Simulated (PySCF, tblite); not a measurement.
**C₅H₁₆AlNS: geometry, infrared bands and NMR shifts**

What infrared bands and NMR shifts should C₅H₁₆AlNS (`CC(C)(C)S[CH2][AlH2-][NH3+]`) show?

Computed with tblite 0.8.0 and PySCF 2.14.0, with density-fitted response routines of our own, on a single molecule in the gas phase. Atoms are numbered from 0 throughout.

**1. Starting geometry**

24 atoms, charge 0, multiplicity 1; geometry from: force field or distance geometry start.

Bonds of the start (Å): C0–C1 1.52, C1–C2 1.51, C1–C3 1.50, C1–S4 1.80, S4–C5 1.80, C5–Al6 1.98, Al6–N7 1.91, C0–H8 1.11, C0–H9 1.10, C0–H10 1.12, C2–H11 1.13, C2–H12 1.09, C2–H13 1.10, C3–H14 1.12, C3–H15 1.12, C3–H16 1.11, C5–H17 1.11, C5–H18 1.13, Al6–H19 1.59, Al6–H20 1.60, N7–H21 1.05, N7–H22 1.05, N7–H23 1.06.

**2. Optimising the geometry with GFN2-xTB**

Job settings and geometry (Å):

```
{"job": {"kind": "relax", "xc": "GFN2-xTB", "basis": "xTB"}, "charge": 0, "multiplicity": 1}
C     -1.346500    -0.510700    -1.119600
C     -1.638800     0.053200     0.260700
C     -2.410700     1.333900     0.086800
C     -2.530000    -0.936600     0.948200
S     -0.045500     0.282700     1.074700
C      1.203500     1.024700     0.008300
Al     2.556400    -0.256700    -0.662100
N      3.976300    -0.571400     0.574900
H     -0.391500    -1.076500    -1.017000
H     -1.198000     0.362100    -1.765100
H     -2.192700    -1.162600    -1.470500
H     -3.099100     1.137400    -0.786400
H     -1.763000     2.191600    -0.121600
H     -3.078100     1.550500     0.932600
H     -3.304700    -0.373000     1.527500
H     -1.975200    -1.618000     1.645300
H     -3.103400    -1.536400     0.206800
H      0.723100     1.492100    -0.870500
H      1.732800     1.861500     0.548500
H      1.896300    -1.635300    -1.098500
H      3.200800     0.395000    -1.974400
H      4.854500    -0.716300     0.019100
H      4.079500     0.204000     1.275900
H      3.842300    -1.475300     1.117900
```

The run is started by

```console
OMP_NUM_THREADS=1 python probes_run.py task.json out
```

This one command runs all jobs of the session in turn.

**Question.** This job is followed by: GFN2-xTB harmonic vibrations, gas phase; GIAO PBE0/pcSseg-1 NMR shielding, non-relativistic, gas phase. What will the session give for the following? strongest single infrared mode (GFN2-xTB); zero-point energy (GFN2-xTB); 13C shifts against TMS (PBE0/pcSseg-1, means over atoms taken as alike); 1H shifts against TMS (PBE0/pcSseg-1, means over atoms taken as alike); 33S shifts against CS2 (PBE0/pcSseg-1); 27Al shifts against AlH4- (PBE0/pcSseg-1); 15N shifts against NH3 (PBE0/pcSseg-1); surface potential, least and greatest.

The runs gave:

| quantity | value |
| --- | --- |
| strongest single infrared mode (GFN2-xTB) | 704 cm⁻¹, 591 km/mol |
| zero-point energy (GFN2-xTB) | 122.5 kcal/mol |
| 13C shifts against TMS (PBE0/pcSseg-1, means over atoms taken as alike) | 47.1, 32.5, 7.1 ppm |
| 1H shifts against TMS (PBE0/pcSseg-1, means over atoms taken as alike) | 4.60, 2.07, 1.50, 1.00 ppm |
| 33S shifts against CS2 (PBE0/pcSseg-1) | 52 ppm |
| 27Al shifts against AlH4- (PBE0/pcSseg-1) | 34.5 ppm |
| 15N shifts against NH3 (PBE0/pcSseg-1) | 40.8 ppm |
| surface potential, least and greatest | -1.53 V and 2.41 V |

The optimisation took 273 steps and gained 1.477 eV; among the close pairs (by a distance rule), Al6–N7 changed most, from 1.909 to 2.054 Å. No mode is imaginary among the 66: a minimum at this level. The strongest single mode, at 704 cm⁻¹, moves mainly H19 and H20. GFN2-xTB is a fitted tight-binding method: band positions and strengths are rough. Its intensities can rank the bands wrongly. At PBE0/pcSseg-1: The widest tensor belongs to S4: span 354 ppm, with a paramagnetic part of -609 ppm.

Wall time with 24 atoms in the input: PBE0/pcSseg-1 NMR shielding in PySCF, 56 s, on one thread of Arm Neoverse V2. Time covers all that its run computed. The hosts were shared, so the times are rough.
